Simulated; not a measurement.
# Sn3PbO4: one candidate of a structure search, part 4 of 4

Where does this trial cell of Sn3PbO4 go when cell and atoms are let free?

DFT PBE, scalar-relativistic, plane waves, PAW. Earlier steps stand in the parts before.

## (5) Variant: ecutwfc 600 eV, n_extra_bands 8

Input file input.yaml:

```yaml
crystal:
  lattice:
    - [5.5231981287, 0.0, 0.0]
    - [0.0, 5.5231981287, 0.0]
    - [0.0, 0.0, 5.2052727714]
  atoms:
    - { symbol: Sn, position: [0.0, 0.5, 0.2188090438] }
    - { symbol: Sn, position: [0.5, 0.0, 0.2188090438] }
    - { symbol: Sn, position: [0.5, 0.5, 0.7852251706] }
    - { symbol: Pb, position: [0.0, 0.0, 0.7528945907] }
    - { symbol: O, position: [0.745968341, 0.254031659, 0.0060655378] }
    - { symbol: O, position: [0.254031659, 0.745968341, 0.0060655378] }
    - { symbol: O, position: [0.745968341, 0.745968341, 0.0060655378] }
    - { symbol: O, position: [0.254031659, 0.254031659, 0.0060655378] }
basis:
  ecutwfc: "600 eV"
kpoints:
  mp_grid: { grid: [6, 6, 6] }
hamiltonian:
  xc: pbe
scf:
  occupations: { method: gaussian, width: 0.02 }
  n_extra_bands: 8
output:
  forces: true
  eigenvalues: true
  stress: true
```

On the command line:

```
> dft run input.yaml --threads 1 --pin off --max-ram 2560MiB --backend cpu --events-out ev --progress --plain --runs-dir out
```

What it wrote, cut to the lines that bear on the results:

```text
Warning: RAYON_NUM_THREADS=1 ignored (pool sized by the plan → 1); use --threads N
scf.n_extra_bands = 8 over 40 filled bands (N_el = 80.0): the run solves 48 bands
[...]
Pseudopotentials: kind: paw
Pseudopotential: Sn, paw, valence charge 14, recommended cutoff 420 eV (normal), Sn.paw
Pseudopotential: Pb, paw, valence charge 14, recommended cutoff 420 eV (normal), Pb.paw
Pseudopotential: O, paw, valence charge 6, recommended cutoff 420 eV (normal), O.paw
[...]
  atom   5  O     -0.00312159     0.00312159    -0.00366120
  atom   6  O      0.00312159    -0.00312159    -0.00366120
  atom   7  O     -0.00312159    -0.00312159    -0.00366120
  atom   8  O      0.00312159     0.00312159    -0.00366120
[...]
--- Stress (GPa, compression-positive) ---
       -0.023141       0.000000      -0.000000
        0.000000      -0.023141       0.000000
       -0.000000       0.000000       0.016886
  P = ⅓ Tr σ = -0.0098 GPa (-0.098 kbar)
--- Band table (eV; the first three rows and the last of 40) ---
[...]
```

It took 38 s on 1 thread of Arm Neoverse V2, shared host; peak memory 0.65 GiB.

| run | ending | energy change | pressure (GPa) | gap (eV) | force (eV/Å) | cycles | time |
| --- | --- | --- | --- | --- | --- | --- | --- |
| step 4 | converged | 0 | 0.0 | 0.73 | 0.01 | - | 3.4 min |
| variant | converged | -4.1 meV/atom | 0.0 | 0.73 | 0.01 | 7 | 38 s |

Changing the cutoff moves the energy by -4.1 meV/atom. More plane waves (600 against 420 eV) lower the energy, so the reference carries about that much basis error.

## (6) What came out

The summary covers parts 1 to 4. Changes of volume or cell count from the first structure of part 1.

| quantity | value |
| --- | --- |
| symmetry at the end (tolerance 0.02 Å) | space group P4mm (No. 99) |
| conventional cell | a = 5.523 Å, b = 5.523 Å, c = 5.205 Å, α = 90.00°, β = 90.00°, γ = 90.00° |
| volume | 19.85 Å³/atom |
| energy over the elements (uncorrected; H, N, O, F and Cl as molecules), grey Sn | -1.23 eV/atom |
| gap on the mesh | 0.73 eV |

**Reading.** The space group P4mm (No. 99) is kept, and the volume per atom grows by 4.8 % from the first guess. It lies below the elements, which doesn't yet make it stable: competing phases were not computed in this session. No finished test with a distortion of lower symmetry is shown, so the end may be a saddle point. These runs have no spin-orbit coupling; with Pb it would split and shift bands.
